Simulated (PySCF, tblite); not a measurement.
# C₆H₁₁O radical: geometry, infrared bands and EPR parameters

Wanted: the infrared bands and EPR parameters of C₆H₁₁O radical (`C[C@@H]1CCC[C@H]1[O]`), by calculation.

Programs: tblite 0.8.0 and PySCF 2.14.0, with density-fitted response routines of our own. Each step states its level of theory. These are calculated values for one molecule in the gas phase, unless marked as measured. Atoms are numbered from 0 throughout.

## Step 1: The starting structure

18 atoms, charge 0, multiplicity 2; geometry from: force field or distance geometry start.

Bonds of the start (Å): C0–C1 1.53, C1–C2 1.51, C2–C3 1.52, C3–C4 1.53, C4–C5 1.55, C5–O6 1.32, C5–C1 1.55, C0–H7 1.10, C0–H8 1.09, C0–H9 1.09, C1–H10 1.11, C2–H11 1.09, C2–H12 1.09, C3–H13 1.09, C3–H14 1.10, C4–H15 1.10, C4–H16 1.09, C5–H17 1.10.

## Step 2: Geometry optimisation with GFN2-xTB

Job settings and geometry (Å):

```
{"job": {"kind": "relax", "xc": "GFN2-xTB", "basis": "xTB"}, "charge": 0, "multiplicity": 2}
C      2.104800    -0.349700    -0.319800
C      0.663200    -0.414200     0.202900
C     -0.334700    -0.709600    -0.893700
C     -1.666100    -0.342600    -0.249100
C     -1.363100     0.907900     0.577600
C      0.165100     0.920500     0.821900
O      0.393300     0.917400     2.122400
H      2.809600    -0.132500     0.494300
H      2.208700     0.435000    -1.073800
H      2.378400    -1.299100    -0.775500
H      0.612900    -1.244000     0.940300
H     -0.319500    -1.752600    -1.223600
H     -0.172800    -0.064500    -1.760000
H     -2.459700    -0.190800    -0.973400
H     -1.982600    -1.148500     0.434300
H     -1.631400     1.794200    -0.013300
H     -1.984900     0.950800     1.475800
H      0.570000     1.728800     0.201100
```

Run with:

```console
OMP_NUM_THREADS=1 python probes_run.py task.json out
```

This one command runs all jobs of the session in turn.

Output:

```text
step      E/eV     max force
  0    -610.66341    1.787
  1    -610.77237    0.732
  2    -610.82204    0.562
  3    -610.84841    0.485
  4    -610.86438    0.442
  5    -610.87391    0.276
  6    -610.87907    0.209
  7    -610.88151    0.137
  8    -610.88352    0.128
  9    -610.88432    0.075
 10    -610.88481    0.055
 11    -610.88519    0.044
 12    -610.88556    0.053
 13    -610.88590    0.051
 14    -610.88624    0.063
 15    -610.88662    0.056
 16    -610.88706    0.071
 17    -610.88752    0.069
 18    -610.88796    0.050
 19    -610.88835    0.042
 20    -610.88869    0.046
 21    -610.88898    0.047
 22    -610.88920    0.032
 23    -610.88935    0.032
 24    -610.88947    0.031
 25    -610.88961    0.034
 26    -610.88976    0.028
 27    -610.88993    0.029
 28    -610.89010    0.031
 29    -610.89027    0.034
 30    -610.89048    0.037
 31    -610.89071    0.037
 32    -610.89094    0.032
 33    -610.89112    0.029
 34    -610.89124    0.027
 35    -610.89136    0.026
 36    -610.89150    0.031
 37    -610.89166    0.030
 38    -610.89179    0.030
 39    -610.89189    0.021
 40    -610.89197    0.021
 41    -610.89204    0.021
 42    -610.89212    0.023
 43    -610.89218    0.021
 44    -610.89225    0.018
 45    -610.89232    0.019
 46    -610.89241    0.025
 47    -610.89251    0.026
 48    -610.89260    0.020
 49    -610.89269    0.022
 50    -610.89275    0.021
 51    -610.89281    0.016
 52    -610.89285    0.014
 53    -610.89288    0.013
 54    -610.89292    0.016
 55    -610.89296    0.018
 56    -610.89301    0.016
 57    -610.89306    0.017
 58    -610.89312    0.018
 59    -610.89320    0.023
 60    -610.89330    0.024
 61    -610.89341    0.026
 62    -610.89355    0.030
 63    -610.89369    0.024
 64    -610.89383    0.030
 65    -610.89397    0.027
 66    -610.89411    0.030
 67    -610.89424    0.029
 68    -610.89439    0.034
 69    -610.89452    0.026
 70    -610.89461    0.025
 71    -610.89468    0.018
 72    -610.89472    0.015
 73    -610.89476    0.012
 74    -610.89479    0.013
 75    -610.89481    0.010
 76    -610.89482    0.007
```

Step by step: (not every step is listed)

```
step  energy from step 0 (eV)  largest force (eV/Å)
   0                   0.0000                1.7873
   1                  -0.1090                0.7322
   2                  -0.1586                0.5621
   3                  -0.1850                0.4854
   4                  -0.2010                0.4415
   5                  -0.2105                0.2756
   6                  -0.2157                0.2090
   7                  -0.2181                0.1365
   8                  -0.2201                0.1283
  14                  -0.2228                0.0628
  20                  -0.2253                0.0464
  26                  -0.2264                0.0279
  32                  -0.2275                0.0318
  38                  -0.2284                0.0301
  44                  -0.2288                0.0183
  50                  -0.2293                0.0212
  56                  -0.2296                0.0161
  62                  -0.2301                0.0305
  68                  -0.2310                0.0344
  71                  -0.2313                0.0178
  72                  -0.2313                0.0150
  73                  -0.2314                0.0121
  74                  -0.2314                0.0129
  75                  -0.2314                0.0105
  76                  -0.2314                0.0069
```

Close pairs (by a distance rule), those that changed most:

```
  bond  before (Å)  after (Å)  change (Å)
 C1–C5       1.553      1.620      +0.067
 C0–C1       1.535      1.510      -0.025
 C5–O6       1.320      1.296      -0.025
C5–H17       1.097      1.116      +0.020
C1–H10       1.111      1.092      -0.019
C3–H14       1.103      1.091      -0.013
 C0–H7       1.098      1.087      -0.011
C4–H15       1.098      1.091      -0.008
```

The final coordinates are the input of the step that follows.

## Step 3: Infrared spectrum with GFN2-xTB

Job settings and geometry (Å):

```
{"job": {"kind": "ir", "xc": "GFN2-xTB", "basis": "xTB"}, "charge": 0, "multiplicity": 2}
C      2.108411    -0.369758    -0.278345
C      0.666445    -0.449593     0.161192
C     -0.357500    -0.686832    -0.933789
C     -1.696073    -0.339792    -0.282025
C     -1.399064     0.867512     0.613512
C      0.136138     0.936716     0.809786
O      0.588986     1.098441     2.012780
H      2.733934    -0.037436     0.546747
H      2.228110     0.319886    -1.111884
H      2.451066    -1.355645    -0.591206
H      0.552229    -1.183896     0.961939
H     -0.324270    -1.718496    -1.286017
H     -0.158275    -0.024911    -1.778951
H     -2.468156    -0.125901    -1.019972
H     -2.032129    -1.181622     0.324310
H     -1.733378     1.798851     0.154704
H     -1.882559     0.782265     1.585787
H      0.577325     1.676528     0.099775
```

Output:

```text
mode    cm-1     km/mol
  1      58.8      4.99
  2     178.4      0.32
  3     215.5      1.43
  4     236.3      3.01
  5     297.2      8.44
  6     408.8      3.82
  7     440.6     12.93
  8     464.3      4.20
  9     566.6      0.36
 10     688.7     28.20
 11     810.6      3.79
 12     876.2     12.22
 13     923.7      9.34
 14     946.3      5.49
 15     986.8     11.72
 16    1005.5      0.42
 17    1014.4     42.06
 18    1053.9     20.77
 19    1090.5      0.58
 20    1112.2      1.87
 21    1151.0      5.91
 22    1154.9     12.49
 23    1186.5      3.61
 24    1198.0      2.81
 25    1229.9     20.72
 26    1255.5     12.34
 27    1274.8      6.55
 28    1276.9      0.63
 29    1315.0      6.99
 30    1331.5     42.83
 31    1345.1     15.48
 32    1402.4      9.17
 33    1467.9      5.75
 34    1473.9      1.05
 35    1476.9      2.05
 36    1486.7      6.57
 37    1496.7      2.22
 38    2620.5     54.86
 39    2962.1      5.76
 40    2975.4     16.03
 41    2980.1      1.99
 42    2989.1     17.69
 43    2996.5     69.96
 44    3008.9     39.81
 45    3009.7     20.01
 46    3018.9     20.28
 47    3027.6     39.61
 48    3044.4      9.75
```

Which atoms move in the most intense modes:

```
cm⁻¹  km/mol                                 atoms
 689    28.2                      C5 44 %, C1 31 %
1014    42.1  H9 28 %, H10 14 %, H17 13 %, C0 11 %
1054    20.8          H15 27 %, H16 12 %, H13 12 %
1332    42.8  C5 28 %, O6 13 %, H12 13 %, H10 12 %
2620    54.9                              H17 94 %
2996    70.0                    H14 56 %, H15 18 %
3009    39.8                              H13 80 %
3028    39.6                               H8 91 %
```

## Step 4: EPR parameters: B3LYP/pcH-1

Same as in step 3 but for these lines:

```diff
@@ -1,2 +1,2 @@
-{"job": {"kind": "ir", "xc": "GFN2-xTB", "basis": "xTB"}, "charge": 0, "multiplicity": 2}
+{"job": {"kind": "epr", "basis": "pcH-1"}, "charge": 0, "multiplicity": 2}
 C      2.108411    -0.369758    -0.278345
```

Level: UKS B3LYP, pcH-1 on C H O, non-relativistic, mean-field spin-orbit, GIAO.

Output:

```text
UKS, coarse grid
  cycle   1  E = -310.26527437  |g| = 6.11e-01
  cycle   2  E = -309.79323271  |g| = 1.24e+00
  cycle   3  E = -310.43251498  |g| = 1.36e-01
  cycle   4  E = -310.43777898  |g| = 1.20e-01
  cycle   5  E = -310.44417856  |g| = 2.80e-02
  cycle   6  E = -310.44451437  |g| = 1.40e-02
  cycle   7  E = -310.44461611  |g| = 2.65e-03
  cycle   8  E = -310.44462002  |g| = 5.92e-04
UKS, final grid
  cycle   1  E = -310.44467142  |g| = 6.43e-04
  cycle   2  E = -310.44467149  |g| = 8.46e-04
  cycle   3  E = -310.44467185  |g| = 1.93e-04
  cycle   4  E = -310.44467193  |g| = 1.43e-04
  cycle   5  E = -310.44467215  |g| = 1.32e-04
  cycle   6  E = -310.44467251  |g| = 8.58e-05
  cycle   7  E = -310.44467277  |g| = 5.43e-05
  cycle   8  E = -310.44467282  |g| = 1.94e-05
  cycle   9  E = -310.44467282  |g| = 6.11e-06
E = -310.44467282 Eh   <S^2> = 0.7549 (exact 0.7500)
g shifts (ppm)      1          2          3
  rmc          -275       -275       -275
  gc            -15         23         50
  oz_so         116       5467      43508
  total        -174       5215      43283
hyperfine (MHz)  atom isotope    a_iso     a_fc   dipolar eigenvalues
    0   13C      -6.15      -6.15     -1.07     -0.95      2.01
    1   13C      91.63      91.63    -20.12    -19.76     39.88
    2   13C       0.57       0.57     -2.47     -2.32      4.80
    3   13C       1.82       1.82     -0.82     -0.13      0.95
    4   13C      -2.58      -2.58     -2.35     -1.95      4.30
    5   13C     -44.74     -44.74     -8.21      3.00      5.21
    6   17O     -45.49     -45.49   -233.34    116.08    117.26
    7    1H       4.60       4.60     -3.51     -2.35      5.85
    8    1H       0.46       0.46     -2.39     -1.56      3.95
    9    1H      16.04      16.04     -1.99     -1.17      3.16
   10    1H     -12.00     -12.00    -11.28     -0.89     12.17
   11    1H      20.37      20.37     -2.59     -0.54      3.13
   12    1H      -0.64      -0.64     -2.75     -1.03      3.79
   13    1H       0.51       0.51     -1.32     -0.85      2.17
   14    1H       0.20       0.20     -1.68     -1.19      2.86
   15    1H       9.74       9.74     -2.69     -1.40      4.09
   16    1H       0.10       0.10     -3.93     -2.93      6.87
   17    1H     149.12     149.12     -6.52     -4.19     10.71
```

It took 93 s on 1 thread of Arm Neoverse V1, shared host; peak memory 1.1 GiB.

Principal g values 2.00215, 2.00753, 2.04560; g(iso) = 2.01843, against 2.00232 for a free electron. They are not to be trusted: the run shows nearly degenerate orbitals, where second-order g theory doesn't apply.

Hyperfine couplings; where a row names several nuclei, a(iso) is their mean (it holds for fast rotation or exchange) and the dipolar term the largest among them:

```
    nuclei  isotope  a(iso) (MHz)  a(iso) (G, at g = 2.0023)  largest dipolar term (MHz)
       H17       1H         149.1                       53.2                        10.7
        C1      13C          91.6                       32.7                        39.9
        O6      17O         -45.5                      -16.2                      -233.3
        C5      13C         -44.7                      -16.0                        -8.2
       H11       1H          20.4                        7.3                         3.1
       H10       1H         -12.0                       -4.3                        12.2
       H15       1H           9.7                        3.5                         4.1
H7, H8, H9       1H           7.0                        2.5                         5.9
        C0      13C          -6.2                       -2.2                         2.0
        C4      13C          -2.6                       -0.9                         4.3
        C3      13C           1.8                        0.6                         0.9
       H12       1H          -0.6                       -0.2                         3.8
        C2      13C           0.6                        0.2                         4.8
       H13       1H           0.5                        0.2                         2.2
```

Mulliken spin populations:

C0 -0.01; C1 0.18; C2 0.01; C3 0.00; C4 0.02; C5 -0.06; O6 0.78; H7 0.00; H8 0.00; H9 0.01; H10 0.00; H11 0.01; H12 0.00; H13 0.00; H14 0.00; H15 0.00; H16 0.00; H17 0.07

The fields below are evaluated on a grid from the run's orbitals.

ELF in a plane through or near 9 of the atoms.

Ten even steps from ' ' (0.00) to '@' (1.00):
```
                                                        
                                                        
                                                        
                    ::++++++==::..                      
                    ++##%%##**==..                      
          ..::      ==##%%##**--..  ..----..            
        ::%%@@%%..    --++####==::::**####--..          
      ..##@@@@@@%%--  ::==::::##%%++##%%%%++::          
        **@@@@@@@@++::==##%%++%%%%....****--..          
        ..++##**..==%%--::##--..==%%##**::              
        ..++**++----@@--::##--..==##%%**::              
      ..**@@@@@@%%++==++%%%%==%%%%::==++**--..          
      ..%%@@@@@@##::  ::++--..%%%%==++%%%%**--          
        --%%@@%%::    ++%%@@@@**--::==**##++--          
          ..::..      %%@@@@@@##::  ..::--::..          
                    ..%%@@@@@@**..                      
                      --**%%##::                        
                                                        
                                                        
                                                        
```
The map spans 10.6 Å across and 9.7 Å up, centred on the molecule. Atoms in the plane (x, y in Å): C0 (-2.2, 0.0), C1 (-0.7, -0.1), C2 (0.1, -1.2), C3 (1.6, -0.8), C4 (1.6, 0.8), C5 (0.1, 1.2), H7 (-2.6, 0.9), H9 (-2.7, -0.9), H11 (-0.1, -2.1).

On the surface of density 0.002 e/bohr³ the electrostatic potential runs from -1.58 V near O6 to 0.79 V near H11.

The spin density lies nearest to O6 67 %; C1 14 %; H17 6 %.

## Step 5: Summary of results

| quantity | value |
| --- | --- |
| strongest single infrared mode (GFN2-xTB) | 2996 cm⁻¹, 70 km/mol |
| zero-point energy (GFN2-xTB) | 98.0 kcal/mol |
| g(iso) (B3LYP) | 2.01843 |
| ⟨S²⟩ | 0.755 (exact 0.75) |
| largest a(iso) (averaged by class) | 1H on H17, 149.1 MHz |
| potential on the surface of density 0.002 e/bohr³, 1st and 99th percentile | -1.58 V and 0.79 V |
| property runs in this session | 1, of which 0 failed and 1 gave unsound results |

In words: The optimisation took 76 steps and gained 0.231 eV; among the close pairs (by a distance rule), C1–C5 changed most, from 1.553 to 1.620 Å. All 48 modes are real, so the xTB geometry is a minimum. The strongest single mode, at 2996 cm⁻¹, moves mainly H14. Unscaled tight-binding wavenumbers are off by several per cent, some by more. Its intensities can rank the bands wrongly. Most of the unpaired spin sits on O6 (0.78 e). The isotropic g lies 16.1 ppt above the free-electron value. These values are not to be trusted: the run shows nearly degenerate orbitals, where second-order g theory doesn't apply. The conformer search found further structures of the same energy, which may be mirror or relabelled copies of this one.
